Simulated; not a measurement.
# SrB: a trial structure relaxed

Aim: relax SrB from this start, FeB type (Pnma, No. 62), and see where it ends.

Computed with an electronic-structure code (DFT PBE, scalar-relativistic, plane waves, PAW, unless a step's input says otherwise).

## 1. The starting structure

It takes space group Pnma (No. 62, orthorhombic). The conventional cell has a = 7.451 Å, b = 3.994 Å, c = 5.495 Å, α = 90.00°, β = 90.00°, γ = 90.00°. Sr (site symmetry m) has 7 B at 2.87 to 3.03 Å as nearest neighbours. B (site symmetry m) is surrounded by 2 B at 2.40 Å and 7 Sr at 2.87 to 3.03 Å.

Coordinates:

```cif
data_structure
_symmetry_space_group_name_H-M 'Pnma'
_symmetry_Int_Tables_number 62
_cell_length_a 7.4505
_cell_length_b 3.9944
_cell_length_c 5.4954
_cell_angle_alpha 90.000
_cell_angle_beta 90.000
_cell_angle_gamma 90.000
_cell_volume 163.54
loop_
_atom_site_label
_atom_site_type_symbol
_atom_site_symmetry_multiplicity
_atom_site_Wyckoff_symbol
_atom_site_fract_x
_atom_site_fract_y
_atom_site_fract_z
_atom_site_occupancy
Sr1 Sr 4 c 0.18000 0.25000 0.12500 1
B1 B 4 c 0.03600 0.25000 0.61000 1
```

## 2. A first look at the start

Contents of input.yaml:

```yaml
crystal:
  lattice:
    - [7.4505286459, 0.0, 0.0]
    - [0.0, 3.9944053486, 0.0]
    - [0.0, 0.0, 5.4953580713]
  atoms:
    - { symbol: Sr, position: [0.18, 0.25, 0.125] }
    - { symbol: Sr, position: [0.82, 0.75, 0.875] }
    - { symbol: Sr, position: [0.32, 0.75, 0.625] }
    - { symbol: Sr, position: [0.68, 0.25, 0.375] }
    - { symbol: B, position: [0.036, 0.25, 0.61] }
    - { symbol: B, position: [0.964, 0.75, 0.39] }
    - { symbol: B, position: [0.464, 0.75, 0.11] }
    - { symbol: B, position: [0.536, 0.25, 0.89] }
basis:
  ecutwfc: 420
kpoints:
  mp_grid: { grid: [4, 4, 4] }
hamiltonian:
  xc: pbe
scf:
  occupations: { method: gaussian, width: 0.1 }
  lower_state_search: "off"
output:
  forces: true
  stress: true
  eigenvalues: true
```

On the command line:

```
$ dft run input.yaml --threads 1 --pin off --max-ram 2560MiB --backend cpu --events-out ev --progress --plain --runs-dir out
```

The program printed, shortened:

```text
[...]
SCF converged after 6 iterations
Free energy (F): -14794.600214 eV
[...]
E sigma→0 (E₀):  -14794.576455 eV
Entropy (-TS):   -0.047519 eV (-5.940 meV/atom)
Fermi energy:    8.401722 eV
[...]
--- Forces (eV/Å), atoms counted from 1 ---
  atom   1  Sr     0.16508679     0.00000000     0.14513577
  atom   2  Sr    -0.16508679     0.00000000    -0.14513577
  atom   3  Sr    -0.16508679     0.00000000     0.14513577
  atom   4  Sr     0.16508679     0.00000000    -0.14513577
  atom   5  B     -0.67921130     0.00000000    -1.25807084
  atom   6  B      0.67921130     0.00000000     1.25807084
  atom   7  B      0.67921130     0.00000000    -1.25807084
  atom   8  B     -0.67921130     0.00000000     1.25807084
[...]
--- Stress (GPa, compression-positive) ---
        5.255621      -0.000000       0.000000
       -0.000000      -4.004012      -0.000000
        0.000000      -0.000000       3.446122
  P = ⅓ Tr σ = 1.5659 GPa (15.659 kbar)
--- Band table (eV; the first three rows and the last of 27) ---
[...]
```

Run time: 8.3 s. Hardware: 1 thread of Arm Neoverse V2, shared host; peak memory 0.41 GiB.

From the probe: pressure 1.6 GPa, largest force 1.43 eV/Å, gap on this mesh none (metal). Stress or forces are large, so a loose relaxation on a coarse mesh comes first.

## 3. A loose first relaxation

Edit input.yaml of step 2 so:

```diff
@@ -27 +27,6 @@
   eigenvalues: true
+relax:
+  adjacent_minimum: "off"
+  f_tol: 0.04
+  max_steps: 70
+  cell: { stress_tol: 0.4 }
```

On the command line:

```
$ dft run input.yaml --threads 1 --pin off --max-ram 2560MiB --backend cpu --events-out ev --progress --plain --runs-dir out
```

The program printed:

```text
Warning: RAYON_NUM_THREADS=1 ignored (pool sized by the plan → 1); use --threads N
Engine: dft, aarch64-unknown-linux-gnu
Pseudopotentials: kind: paw
Pseudopotential: Sr, paw, valence charge 10, recommended cutoff 420 eV (normal), Sr.paw
Pseudopotential: B, paw, valence charge 3, recommended cutoff 420 eV (normal), B.paw
Functional definition: PBE
  parameter kappa = 0.804
  parameter beta = 0.06672455060314922
  exchange = pbe_x(kappa = kappa, mu = beta*pi^2/3)
  correlation = pbe_c(beta = beta)
Crystal: 8 atoms, lattice volume = 163.544 Å³
Basis set: ecut = 420 eV, 3219 PW (Γ), exchange–correlation on 100×54×80 points (8 copies of the dense FFT grid, shifted against one another)
Bands: 34, of which v1, the nominal top of the filled ones, is band 26 counted from 1 (25 counted from 0)
Symmetry: 8 space group operations
Space group: Pnma (ITA 62), of the structure as read, at distance tolerance 5.5e-5 Å
k-points: 27 of 64
Non-local potential: Sr, projectors of the file, l = 0: 3, l = 1: 2, l = 2: 2
Non-local potential: B, projectors of the file, l = 0: 2, l = 1: 2, l = 2: 1
PAW form: soft (Blöchl's): semilocal exchange-correlation on the pseudo side does not see the compensation charge
PAW one-centre angular grid: Sr, 110 points (default); XC on 64 Gauss nodes
PAW one-centre angular grid: B, 110 points (default); XC on 64 Gauss nodes
Initial density: superposition of atomic densities (neutral atoms: chi_scale 0, normalization atom), corrected by the library's trained network
Initial wavefunctions: pseudopotential atomic-orbital guess
Functional: x = pbe(κ = 0.804, μ = 0.2195149727645171), c = pbe(β = 0.06672455060314922)
SCF iter   1: F=—  HF=-14794.603252 eV  |F-HF|=—  |Δ(HF+E_count)|=         —  Δρ=2.76e-3  dr2=2.53e-2  ethr=1.77e-3  ⟨swp⟩=10.9  Hψ=5600  notcnv=0
preconditioner: auto → Kerker (q_TF=auto, 2.254 Å⁻¹)  [metal: Δε(μ)=0.033 eV  Ē_g=12.307 eV  σ=0.100 eV  W_gap=0.18  n_scr=32 (ndim 8)  ℏωp=19.3 eV  f_vac=0.000  D(μ)=9.29/eV (n_scr^D=86)]
SCF iter   2: F=—  HF=-14794.600868 eV  |F-HF|=—  |Δ(HF+E_count)|=   2.38e-3  Δρ=1.60e-3  dr2=8.36e-3  ethr=4.86e-5  ⟨swp⟩=1.9  Hψ=1495  notcnv=0
SCF iter   3: F=—  HF=-14794.600215 eV  |F-HF|=—  |Δ(HF+E_count)|=   6.54e-4  Δρ=3.96e-4  dr2=6.63e-4  ethr=1.61e-5  ⟨swp⟩=2.1  Hψ=1108  notcnv=0
SCF iter   4: F=—  HF=-14794.600204 eV  |F-HF|=—  |Δ(HF+E_count)|=   1.07e-5  Δρ=1.11e-4  dr2=2.30e-5  ethr=1.28e-6  ⟨swp⟩=2.2  Hψ=1197  notcnv=0
SCF iter   5: F=—  HF=-14794.600214 eV  |F-HF|=—  |Δ(HF+E_count)|=   9.70e-6  Δρ=2.73e-5  dr2=1.15e-6  ethr=4.43e-8  ⟨swp⟩=2.4  Hψ=1530  notcnv=0
SCF iter   6: F=-14794.600214 eV  HF=-14794.600214 eV  |F-HF|=1.00e-8  |Δ(HF+E_count)|=   3.70e-7  Δρ=6.20e-6  dr2=7.31e-8  ethr=1.92e-10  ⟨swp⟩=11.7  Hψ=5028  notcnv=0
SCF 1 converged in 6 iterations: F = -14794.600214 eV  dr2 = 7.31e-8
relax step   1: F+E_penalty+E_count = -14794.60021411 eV  Δ(F+E_penalty+E_count) = +0.000e0 eV  max|allowed force component| = 1.258e0 eV/Å  Δτ_max = 0.0000 Å  P = +1.566 GPa  Ω = 163.544 Å³  (6 SCF iters, dr2 threshold 1.00e-7 eV, accepted)
Crystal: 8 atoms, lattice volume = 170.006 Å³
Basis set: ecut = 420 eV, 3359 PW (Γ), exchange–correlation on 100×54×80 points (8 copies of the dense FFT grid, shifted against one another)
Initial density: handed on by an earlier stage of this run
Initial wavefunctions: those handed on with the density
iter 1 solved again at ethr=6.70e-4 eV; its pass at ethr=3.10e-3 eV (dr2=3.48e-1 eV) is discarded
SCF iter   1: F=—  HF=-14795.967783 eV  |F-HF|=—  |Δ(HF+E_count)|=         —  Δρ=1.09e-2  dr2=3.49e-1  ethr=6.70e-4  ⟨swp⟩=1.1  Hψ=6000  notcnv=0
preconditioner: auto → Kerker (q_TF=auto, 2.239 Å⁻¹)  [metal: Δε(μ)=0.034 eV  Ē_g=12.453 eV  σ=0.100 eV  W_gap=0.18  n_scr=34 (ndim 8)  ℏωp=18.9 eV  f_vac=0.000  D(μ)=11.44/eV (n_scr^D=126)]
SCF iter   2: F=—  HF=-14795.912867 eV  |F-HF|=—  |Δ(HF+E_count)|=   5.49e-2  Δρ=6.04e-3  dr2=1.18e-1  ethr=6.70e-4  ⟨swp⟩=1.0  Hψ=918  notcnv=0
SCF iter   3: F=—  HF=-14795.884363 eV  |F-HF|=—  |Δ(HF+E_count)|=   2.85e-2  Δρ=1.04e-3  dr2=2.64e-3  ethr=2.26e-4  ⟨swp⟩=2.0  Hψ=1181  notcnv=0
SCF iter   4: F=—  HF=-14795.884283 eV  |F-HF|=—  |Δ(HF+E_count)|=   8.07e-5  Δρ=2.66e-4  dr2=1.50e-4  ethr=5.07e-6  ⟨swp⟩=2.0  Hψ=1197  notcnv=0
SCF iter   5: F=—  HF=-14795.884314 eV  |F-HF|=—  |Δ(HF+E_count)|=   3.17e-5  Δρ=7.13e-5  dr2=1.15e-5  ethr=2.88e-7  ⟨swp⟩=3.0  Hψ=1576  notcnv=0
SCF iter   6: F=-14795.884315 eV  HF=-14795.884315 eV  |F-HF|=2.80e-8  |Δ(HF+E_count)|=   1.84e-7  Δρ=1.67e-5  dr2=4.84e-7  ethr=1.54e-9  ⟨swp⟩=7.1  Hψ=5362  notcnv=0
SCF 2 converged in 6 iterations: F = -14795.884315 eV  dr2 = 4.84e-7
relax step   2: F+E_penalty+E_count = -14795.88431458 eV  Δ(F+E_penalty+E_count) = -1.284e0 eV  max|allowed force component| = 6.691e-1 eV/Å  Δτ_max = 0.1950 Å  P = -1.253 GPa  Ω = 170.006 Å³  energy of the carried Pulay correction = -1.840e-3 eV  (6 SCF iters, dr2 threshold 8.00e-7 eV, accepted)
Crystal: 8 atoms, lattice volume = 168.684 Å³
Basis set: ecut = 420 eV, 3313 PW (Γ), exchange–correlation on 100×54×80 points (8 copies of the dense FFT grid, shifted against one another)
iter 1 solved again at ethr=3.11e-4 eV; its pass at ethr=3.10e-3 eV (dr2=1.62e-1 eV) is discarded
SCF iter   1: F=—  HF=-14797.209297 eV  |F-HF|=—  |Δ(HF+E_count)|=         —  Δρ=8.18e-3  dr2=1.61e-1  ethr=3.11e-4  ⟨swp⟩=1.0  Hψ=5899  notcnv=0
preconditioner: auto → Kerker (q_TF=auto, 2.242 Å⁻¹)  [metal: Δε(μ)=0.014 eV  Ē_g=12.636 eV  σ=0.100 eV  W_gap=0.08  n_scr=34 (ndim 8)  ℏωp=19.0 eV  f_vac=0.000  D(μ)=7.73/eV (n_scr^D=72)]
SCF iter   2: F=—  HF=-14797.182566 eV  |F-HF|=—  |Δ(HF+E_count)|=   2.67e-2  Δρ=4.87e-3  dr2=5.61e-2  ethr=3.09e-4  ⟨swp⟩=1.1  Hψ=920  notcnv=0
SCF iter   3: F=—  HF=-14797.169338 eV  |F-HF|=—  |Δ(HF+E_count)|=   1.32e-2  Δρ=8.74e-4  dr2=2.08e-3  ethr=1.08e-4  ⟨swp⟩=2.0  Hψ=1183  notcnv=0
SCF iter   4: F=—  HF=-14797.169456 eV  |F-HF|=—  |Δ(HF+E_count)|=   1.18e-4  Δρ=2.95e-4  dr2=2.25e-4  ethr=4.00e-6  ⟨swp⟩=2.0  Hψ=1146  notcnv=0
SCF iter   5: F=—  HF=-14797.169485 eV  |F-HF|=—  |Δ(HF+E_count)|=   2.90e-5  Δρ=4.68e-5  dr2=5.74e-6  ethr=4.33e-7  ⟨swp⟩=2.0  Hψ=1155  notcnv=0
SCF iter   6: F=-14797.169486 eV  HF=-14797.169486 eV  |F-HF|=1.00e-7  |Δ(HF+E_count)|=   4.75e-7  Δρ=1.42e-5  dr2=5.72e-7  ethr=1.54e-9  ⟨swp⟩=8.9  Hψ=4935  notcnv=0
SCF 3 converged in 6 iterations: F = -14797.169486 eV  dr2 = 5.72e-7
relax step   3: F+E_penalty+E_count = -14797.16948584 eV  Δ(F+E_penalty+E_count) = -1.285e0 eV  max|allowed force component| = 5.575e-1 eV/Å  Δτ_max = 0.1363 Å  P = -1.310 GPa  Ω = 168.684 Å³  energy of the carried Pulay correction = -1.469e-3 eV  (6 SCF iters, dr2 threshold 8.00e-7 eV, accepted)
[... from here on, the SCF cycles and remarks between the steps are left out ...]
relax step   4: F+E_penalty+E_count = -14798.26722875 eV  Δ(F+E_penalty+E_count) = -1.098e0 eV  max|allowed force component| = 1.741e-1 eV/Å  Δτ_max = 0.1173 Å  P = -0.218 GPa  Ω = 166.458 Å³  energy of the carried Pulay correction = -8.384e-4 eV  (6 SCF iters, dr2 threshold 8.00e-7 eV, accepted)
relax step   5: F+E_penalty+E_count = -14798.88108435 eV  Δ(F+E_penalty+E_count) = -6.139e-1 eV  max|allowed force component| = 1.476e-1 eV/Å  Δτ_max = 0.0441 Å  P = +1.843 GPa  Ω = 164.590 Å³  energy of the carried Pulay correction = -3.026e-4 eV  (6 SCF iters, dr2 threshold 8.00e-7 eV, accepted)
relax step   6: F+E_penalty+E_count = -14799.20816742 eV  Δ(F+E_penalty+E_count) = -3.271e-1 eV  max|allowed force component| = 2.408e-1 eV/Å  Δτ_max = 0.0983 Å  P = +1.721 GPa  Ω = 169.969 Å³  energy of the carried Pulay correction = -1.829e-3 eV  (6 SCF iters, dr2 threshold 8.00e-7 eV, accepted)
relax step   7: F+E_penalty+E_count = -14799.55587823 eV  Δ(F+E_penalty+E_count) = -3.477e-1 eV  max|allowed force component| = 1.908e-1 eV/Å  Δτ_max = 0.0920 Å  P = +0.874 GPa  Ω = 175.697 Å³  energy of the carried Pulay correction = -3.402e-3 eV  (6 SCF iters, dr2 threshold 8.00e-7 eV, accepted)
relax step   8: F+E_penalty+E_count = -14799.90923177 eV  Δ(F+E_penalty+E_count) = -3.534e-1 eV  max|allowed force component| = 1.298e-1 eV/Å  Δτ_max = 0.0921 Å  P = +0.918 GPa  Ω = 178.807 Å³  energy of the carried Pulay correction = -4.233e-3 eV  (6 SCF iters, dr2 threshold 8.00e-7 eV, accepted)
relax step   9: F+E_penalty+E_count = -14800.15966755 eV  Δ(F+E_penalty+E_count) = -2.504e-1 eV  max|allowed force component| = 1.004e-1 eV/Å  Δτ_max = 0.0585 Å  P = +0.366 GPa  Ω = 181.531 Å³  energy of the carried Pulay correction = -4.950e-3 eV  (5 SCF iters, dr2 threshold 8.00e-7 eV, accepted)
relax step  10: F+E_penalty+E_count = -14800.28776395 eV  Δ(F+E_penalty+E_count) = -1.281e-1 eV  max|allowed force component| = 3.348e-2 eV/Å  Δτ_max = 0.1231 Å  P = -0.177 GPa  Ω = 185.378 Å³  energy of the carried Pulay correction = -5.942e-3 eV  (6 SCF iters, dr2 threshold 8.00e-7 eV, accepted)
relax step  11: F+E_penalty+E_count = -14800.29589819 eV  Δ(F+E_penalty+E_count) = -8.134e-3 eV  max|allowed force component| = 1.051e-2 eV/Å  Δτ_max = 0.0040 Å  P = -0.143 GPa  Ω = 185.061 Å³  energy of the carried Pulay correction = -5.861e-3 eV  (5 SCF iters, dr2 threshold 8.00e-7 eV, accepted)
relax step  12: F+E_penalty+E_count = -14800.45962917 eV  Δ(F+E_penalty+E_count) = -1.637e-1 eV  max|allowed force component| = 1.111e-2 eV/Å  Δτ_max = 0.0000 Å  P = +0.510 GPa  Ω = 185.061 Å³  stress off target by 1.59e0 GPa  SCF on the basis re-selected at this cell (its energy is not comparable with the rows above)  (6 SCF iters)
relax step  13: F+E_penalty+E_count = -14800.47829851 eV  Δ(F+E_penalty+E_count) = -1.867e-2 eV  max|allowed force component| = 8.560e-3 eV/Å  Δτ_max = 0.0364 Å  P = +0.116 GPa  Ω = 187.326 Å³  energy of the carried Pulay correction = -7.362e-4 eV  (5 SCF iters, dr2 threshold 8.00e-7 eV, accepted)
Basis set: ecut = 420 eV, 3711 PW (Γ), exchange–correlation on 108×48×108 points (8 copies of the dense FFT grid, shifted against one another)
iter 1 solved again at ethr=7.30e-7 eV; its pass at ethr=3.10e-3 eV (dr2=3.79e-4 eV) is discarded
SCF iter   1: F=—  HF=-14800.478836 eV  |F-HF|=—  |Δ(HF+E_count)|=         —  Δρ=2.46e-5  dr2=2.83e-7  ethr=7.30e-7  ⟨swp⟩=3.7  Hψ=8265  notcnv=0
eigensolver tolerance schedule: the retry pair's looser diagonalisation over-reported the residual by 1340.40 of it (diagonalisation noise at 0.46 of the residual, at the tolerance the schedule requests for it); recorded, not acted on — ethr = c·dr2/N_el stays at c = 1.0e-1
preconditioner: auto → Kerker (q_TF=auto, 2.204 Å⁻¹)  [metal: Δε(μ)=0.030 eV  Ē_g=5.294 eV  σ=0.100 eV  W_gap=0.17  n_scr=30 (ndim 8)  ℏωp=12.1 eV  f_vac=0.000  D(μ)=8.21/eV (n_scr^D=78)]
SCF iter   2: F=—  HF=-14800.479080 eV  |F-HF|=—  |Δ(HF+E_count)|=   2.44e-4  Δρ=1.39e-5  dr2=1.20e-7  ethr=5.44e-10  ⟨swp⟩=3.5  Hψ=2219  notcnv=0
SCF iter   3: F=—  HF=-14800.479080 eV  |F-HF|=—  |Δ(HF+E_count)|=   5.89e-7  Δρ=2.06e-6  dr2=1.35e-8  ethr=2.30e-10  ⟨swp⟩=2.9  Hψ=1555  notcnv=0
SCF iter   4: F=-14800.479080 eV  HF=-14800.479080 eV  |F-HF|=1.62e-9  |Δ(HF+E_count)|=   1.94e-9  Δρ=1.11e-6  dr2=2.26e-9  ethr=9.85e-12  ⟨swp⟩=8.9  Hψ=4186  notcnv=0
SCF 14 converged in 4 iterations: F = -14800.479080 eV  dr2 = 2.26e-9
relax step  14: F+E_penalty+E_count = -14800.47908032 eV  Δ(F+E_penalty+E_count) = -7.818e-4 eV  max|allowed force component| = 8.553e-3 eV/Å  Δτ_max = 0.0000 Å  P = +0.116 GPa  Ω = 187.326 Å³  stress off target by 3.27e-1 GPa  SCF on the basis re-selected at this cell (its energy is not comparable with the rows above)  (4 SCF iters)
basis re-selected at this cell: Δ(F+E_penalty+E_count) = -7.818e-4 eV, ΔP = +0.000 GPa vs the last step (what re-selecting the basis moved, of the pressure what is left beyond the Pulay correction that the steps carried, after the strain that the cell walked since its last selection, with what the two solves' SCF thresholds leave and, on support functions, any second-order correction that the steps lacked; it is no measure of the basis error at this ecutwfc). The dense FFT grid was sized anew with the basis: this SCF ran on 54×24×54 points, the steps before it on 54×24×50, so part of this shift can come from that change (see relax.cell in the input reference). This SCF's stress stands 3.27e-1 GPa from its target on what of the cell is left free (relax.cell.stress_tol is 4.00e-1 GPa) and its largest allowed force component is 8.55e-3 eV/Å (relax.f_tol is 4.00e-2 eV/Å): within both
SCF converged after 4 iterations
Free energy (F): -14800.479080 eV
Harris-Foulkes:  -14800.479080 eV  (|F-HF|=1.62e-9)
Internal energy: -14800.438053 eV  (E = F + TS)
E sigma→0 (E₀):  -14800.458567 eV
Entropy (-TS):   -0.041027 eV (-5.128 meV/atom)
Fermi energy:    7.390419 eV
--- Per-component energies (eV) ---
  E_band       = -392.258965
  E_kinetic    = 1166.951108
  E_local      = -2900.776000  (includes V_loc(G=0)·N_el)
  E_nonlocal   = 855.547043
  E_hartree    = 727.469726
  E_xc         = -818.297967
  E_vxc        = -796.190756  (∫ρ·V_xc dr)
  E_paw        = -11092.690517  (= ΣΔE_a)
  E_vpaw       = -172.730402  (= ΣTr[D̂ρ^β])
  E_aug_tail   = -0.000015  (compensation charges beyond the density's cutoff)
  E_ewald      = -2738.641432
  E_smearing   = -0.041027  (= −TS)
  E_closure    = 0.000000  (closes the sum)
  Σ components = -14800.479080   (vs F -14800.479080, Δ=0.00e0)
--- Forces (eV/Å), atoms counted from 1 ---
  atom   1  Sr    -0.00040251     0.00000000    -0.00678244
  atom   2  Sr     0.00040251    -0.00000000     0.00678244
  atom   3  Sr     0.00040251    -0.00000000    -0.00678244
  atom   4  Sr    -0.00040251     0.00000000     0.00678244
  atom   5  B     -0.00855260    -0.00000000    -0.00788487
  atom   6  B      0.00855260     0.00000000     0.00788487
  atom   7  B      0.00855260     0.00000000    -0.00788487
  atom   8  B     -0.00855260    -0.00000000     0.00788487
  max |Σ_I F_I| component: 1.73e-18 eV/Å
--- Stress (GPa, compression-positive) ---
       -0.020762      -0.000000       0.000000
       -0.000000       0.041772      -0.000000
        0.000000      -0.000000       0.327000
  P = ⅓ Tr σ = 0.1160 GPa (1.160 kbar)
--- Band table (eV; the first three rows and the last of 27) ---
  k-point 0: bands = ["-28.1891", "-28.1728", "-28.1672", "-28.1535", "-10.4320", "-10.3695", "-10.3579", "-10.3016", "-10.1328", "-10.0557", "-10.0388", "-9.9465", "-9.8401", "-9.8140", "-9.8133", "-9.7935", "-2.0692", "-1.2013", "3.6889", "3.7348", "4.5906", "4.7663", "5.2571", "5.3337", "5.3984", "7.2536", "7.8997", "8.0383", "8.5749", "8.6758", "8.8009", "9.2445", "9.4792", "11.3776"]
  k-point 1: bands = ["-28.1867", "-28.1752", "-28.1652", "-28.1555", "-10.4251", "-10.3715", "-10.3273", "-10.2661", "-10.1494", "-10.1021", "-10.0316", "-9.9681", "-9.8363", "-9.8173", "-9.8110", "-9.7965", "-1.9520", "-1.3414", "3.8584", "3.9136", "4.6158", "4.7400", "4.7878", "5.0209", "5.9696", "7.1978", "7.9162", "8.1355", "8.3182", "8.5534", "8.8209", "8.9240", "9.9462", "11.8316"]
  k-point 2: bands = ["-28.1810", "-28.1810", "-28.1603", "-28.1603", "-10.4013", "-10.4013", "-10.2237", "-10.2237", "-10.1914", "-10.1914", "-10.0074", "-10.0074", "-9.8268", "-9.8268", "-9.8037", "-9.8037", "-1.6577", "-1.6577", "4.2349", "4.2349", "4.4575", "4.4575", "4.6771", "4.6771", "6.6864", "6.6864", "8.1883", "8.1883", "8.2295", "8.2295", "8.7145", "8.7145", "11.0127", "11.0127"]
  k-point 26: bands = ["-28.0496", "-28.0496", "-28.0496", "-28.0496", "-10.9225", "-10.9225", "-10.9225", "-10.9225", "-10.1168", "-10.1168", "-10.1168", "-10.1168", "-9.9664", "-9.9664", "-9.9664", "-9.9664", "0.4878", "0.4878", "0.4878", "0.4878", "6.6299", "6.6299", "6.6299", "6.6299", "6.8507", "6.8507", "6.8507", "6.8507", "8.7646", "8.7646", "8.7646", "8.7646", "10.9209", "10.9209"]
--- Relaxed structure (12 steps of the walk, 12 accepted, 2 SCFs on fresh bases) ---
  F+E_penalty+E_count = -14800.47908032 eV   max|allowed force component| = 8.553e-3 eV/Å   (the final SCF, on the basis selected at the relaxed cell)
  cell:  # Å, volume = 187.3261 Å³
    - [7.582185688954593, -6.1087937515121e-34, 5.887036641256227e-33]
    - [-3.275069407049656e-34, 3.2747672158277634, 1.4067412218199864e-34]
    - [4.602123120286276e-33, 1.9353435750501304e-34, 7.544379813894132]
  atoms:
    - { symbol: Sr, position: [0.20879550621841905, 0.25, 0.20848723243781392] }
    - { symbol: Sr, position: [0.7912044937815809, 0.7499999999999999, 0.7915127675621865] }
    - { symbol: Sr, position: [0.29120449378158103, 0.7499999999999999, 0.7084872324378141] }
    - { symbol: Sr, position: [0.7087955062184191, 0.25, 0.2915127675621863] }
    - { symbol: B, position: [0.004025971169250782, 0.25, 0.5224395815892376] }
    - { symbol: B, position: [0.9959740288307493, 0.7499999999999999, 0.4775604184107625] }
    - { symbol: B, position: [0.49597402883074926, 0.7499999999999999, 0.022439581589237603] }
    - { symbol: B, position: [0.504025971169251, 0.25, 0.9775604184107625] }
```

It took 2.2 min on 1 thread of Arm Neoverse V2, shared host; peak memory 0.45 GiB.

Step by step:

| step | E - E(step 1) (eV/cell) | largest force component (eV/Å) | pressure (GPa) | volume (Å³) |
| --- | --- | --- | --- | --- |
| 1 | 0.0000 | 1.2581 | 1.57 | 163.54 |
| 2 | -1.2841 | 0.6691 | -1.25 | 170.01 |
| 3 | -2.5693 | 0.5575 | -1.31 | 168.68 |
| 4 | -3.6670 | 0.1741 | -0.22 | 166.46 |
| 5 | -4.2809 | 0.1476 | 1.84 | 164.59 |
| 6 | -4.6080 | 0.2408 | 1.72 | 169.97 |
| 7 | -4.9557 | 0.1908 | 0.87 | 175.70 |
| 8 | -5.3090 | 0.1298 | 0.92 | 178.81 |
| 9 | -5.5595 | 0.1004 | 0.37 | 181.53 |
| 10 | -5.6876 | 0.0335 | -0.18 | 185.38 |
| 11 | -5.6957 | 0.0105 | -0.14 | 185.06 |
| 12 | -5.8594 | 0.0111 | 0.51 | 185.06 |
| 13 | -5.8781 | 0.0086 | 0.12 | 187.33 |
| 14 | -5.8789 | 0.0086 | 0.12 | 187.33 |

Step 1 is the start. Steps 12, 14 each repeat the geometry before them on a plane-wave basis chosen anew, so the energy can jump there without any move.

|  | before | after | change |
| --- | --- | --- | --- |
| a (Å) | 7.451 | 7.582 | +1.8 % |
| b (Å) | 3.994 | 3.275 | -18.0 % |
| c (Å) | 5.495 | 7.544 | +37.3 % |
| volume (Å³/atom) | 20.44 | 23.42 | +14.5 % |
| shortest distance (Å) | 2.395 | 1.673 | -30.2 % |
| space group (0.01 Å) | Pnma | Pnma | same |

Forces and stress were held to the start's 8 operations: a distortion of lower symmetry was not tested.

(Part 1 of 3 ends here.)
